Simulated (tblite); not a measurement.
# CHBF2Te (SMILES FC1(F)B[Te]1): IPEA1-xTB

What is the vertical ionisation energy of CHBF2Te at IPEA1-xTB? 

The results are computed with tblite 0.8.0.

34 further runs of the same task are left out: 34 set aside as unsound or not needed.

**1. The molecule**

CHBF2Te: 6 atoms, total charge 0, spin state singlet. SMILES: `FC1(F)B[Te]1`. The shape comes from GFN2-xTB, which is rough for such elements, and wasn't checked as a minimum.

Bond lengths: F1–C2 1.350 Å, C2–F3 1.351 Å, C2–B4 1.526 Å, C2–Te5 2.221 Å, B4–Te5 2.064 Å, B4–H6 1.152 Å. Angles: F1–C2–F3 106.8°, F1–C2–B4 124.8°, F1–C2–Te5 114.2°, F3–C2–B4 124.7°, F3–C2–Te5 114.2°, B4–C2–Te5 63.7°, C2–B4–Te5 74.8°, C2–Te5–B4 41.5°, C2–B4–H6 140.8°, Te5–B4–H6 144.5°.

**2. Energy and gradient at IPEA1-xTB**

File run.py:

```python
"""IPEA1-xTB energy and gradient with ASE"""
import json
import numpy as np
from ase import Atoms
from ase.units import Bohr
from tblite.ase import TBLite
from ase.units import kJ, mol as mol_
from ase.units import Debye

system = Atoms(["F", "C", "F", "B", "Te", "H"], positions=Bohr * np.array([
    [2.195843, -2.046687, 1.424929],
    [0.194774, -1.062650, 0.183851],
    [-1.366234, -3.008538, -0.354664],
    [-0.605903, 1.706101, 0.289185],
    [1.216077, 1.295010, -3.134035],
    [-1.634538, 3.116763, 1.590734],
]))
start = system.get_positions()

system.calc = TBLite(
    method="IPEA1-xTB",
    multiplicity=1,
    accuracy=0.1,
    spin_polarization=1.0,
    verbosity=0,
)
print(f"E: {system.get_potential_energy() / (kJ / mol_):.6f} kJ/mol")
print(f"Dipole: {np.linalg.norm(system.get_dipole_moment()) / Debye:.4f} D")
for a, q in zip(system, system.get_charges()):
    print(f"{a.symbol}{a.index + 1} {q:+.4f}")
print("Forces (eV/angstrom):")
for a, F in zip(system, system.get_forces()):
    print(f"{a.symbol:<2} {F[0]:11.6f} {F[1]:11.6f} {F[2]:11.6f}")
json.dump(dict(energy=system.get_potential_energy(), forces=system.get_forces().tolist(), dipole=system.get_dipole_moment().tolist(), charges=system.get_charges().tolist(),
               symbols=system.get_chemical_symbols(), start=start.tolist(), final=system.positions.tolist()), open("results.json", "w"))
```

The run is started by

```sh
$ python run.py
```

What it wrote:

```text
E: -49948.858939 kJ/mol
Dipole: 2.3560 D
F1 -0.1484
C2 +0.2010
F3 -0.1485
B4 -0.0509
Te5 +0.1264
H6 +0.0204
Forces (eV/angstrom):
F    -0.193037    0.405445   -0.557296
C    -0.132313   -1.903971    1.290035
F     0.355719    0.553383   -0.284644
B    -0.243035    0.442751    0.252215
Te    0.575695   -0.003174   -1.152682
H    -0.363029    0.505565    0.452371
```

It took 0.2 s on 1 thread of Intel Xeon at 2.70GHz, shared host.

**3. The doublet cation**

File calc.py:

```python
import json
import numpy as np
from ase import Atoms
from ase.units import Bohr
from tblite.ase import TBLite
from ase.units import Hartree
from ase.units import Debye

molecule = Atoms(["F", "C", "F", "B", "Te", "H"], positions=Bohr * np.array([
    [2.195843, -2.046687, 1.424929],
    [0.194774, -1.062650, 0.183851],
    [-1.366234, -3.008538, -0.354664],
    [-0.605903, 1.706101, 0.289185],
    [1.216077, 1.295010, -3.134035],
    [-1.634538, 3.116763, 1.590734],
]))
start = molecule.get_positions()

molecule.calc = TBLite(
    method="IPEA1-xTB",
    charge=1,
    multiplicity=2,
    accuracy=0.1,
    spin_polarization=1.0,
    verbosity=0,
)
print(f"E: {molecule.get_potential_energy() / Hartree:.6f} Eh")
print(f"Dipole: {np.linalg.norm(molecule.get_dipole_moment()) / Debye:.4f} D")
print("Charges:", np.round(molecule.get_charges(), 4))
print("Forces (eV/angstrom):")
for a, F in zip(molecule, molecule.get_forces()):
    print(f"{a.symbol:<2} {F[0]:11.6f} {F[1]:11.6f} {F[2]:11.6f}")
json.dump(dict(energy=molecule.get_potential_energy(), forces=molecule.get_forces().tolist(), dipole=molecule.get_dipole_moment().tolist(), charges=molecule.get_charges().tolist(),
               symbols=molecule.get_chemical_symbols(), start=start.tolist(), final=molecule.positions.tolist()), open("results.json", "w"))
```

The run is started by

```sh
$ python calc.py
```

What it wrote:

```text
E: -18.489246 Eh
Dipole: 4.8659 D
Charges: [-0.0176  0.2798 -0.0176  0.0784  0.5414  0.1356]
Forces (eV/angstrom):
F    -1.651261    1.396467   -1.850861
C    -0.463765   -5.292656    3.786619
F     1.676646    2.294412   -0.192838
B    -0.052439    0.534462   -0.180843
Te    0.906991    0.625731   -2.158204
H    -0.416172    0.441584    0.596127
```

Run time: 0.2 s. Hardware: 1 thread of Intel Xeon at 2.70GHz, shared host.

**4. What came out**

At IPEA1-xTB:

| quantity | value |
| --- | --- |
| singlet CHBF2Te: total energy | -19.02452 Eh |
| singlet CHBF2Te: dipole moment | 2.36 D |
| singlet CHBF2Te: largest force on an atom | 2.304 eV/Å |
| doublet cation: total energy | -18.48925 Eh |
| doublet cation: largest force on an atom | 6.524 eV/Å |
| vertical ionisation energy (to the doublet cation) | 14.565 eV |

The vertical ionisation energy comes to 14.57 eV (336 kcal/mol). The largest force (singlet CHBF2Te) is 2.30 eV/Å: the shape isn't a stationary point for this species at this level. xTB total energies overstate such differences by several eV unless an empirical shift is taken off; none is applied here. Mulliken charges (singlet CHBF2Te) run from -0.15 on F3 to +0.20 on C2. Mulliken charges (doublet cation) run from -0.02 on F3 to +0.54 on Te5.
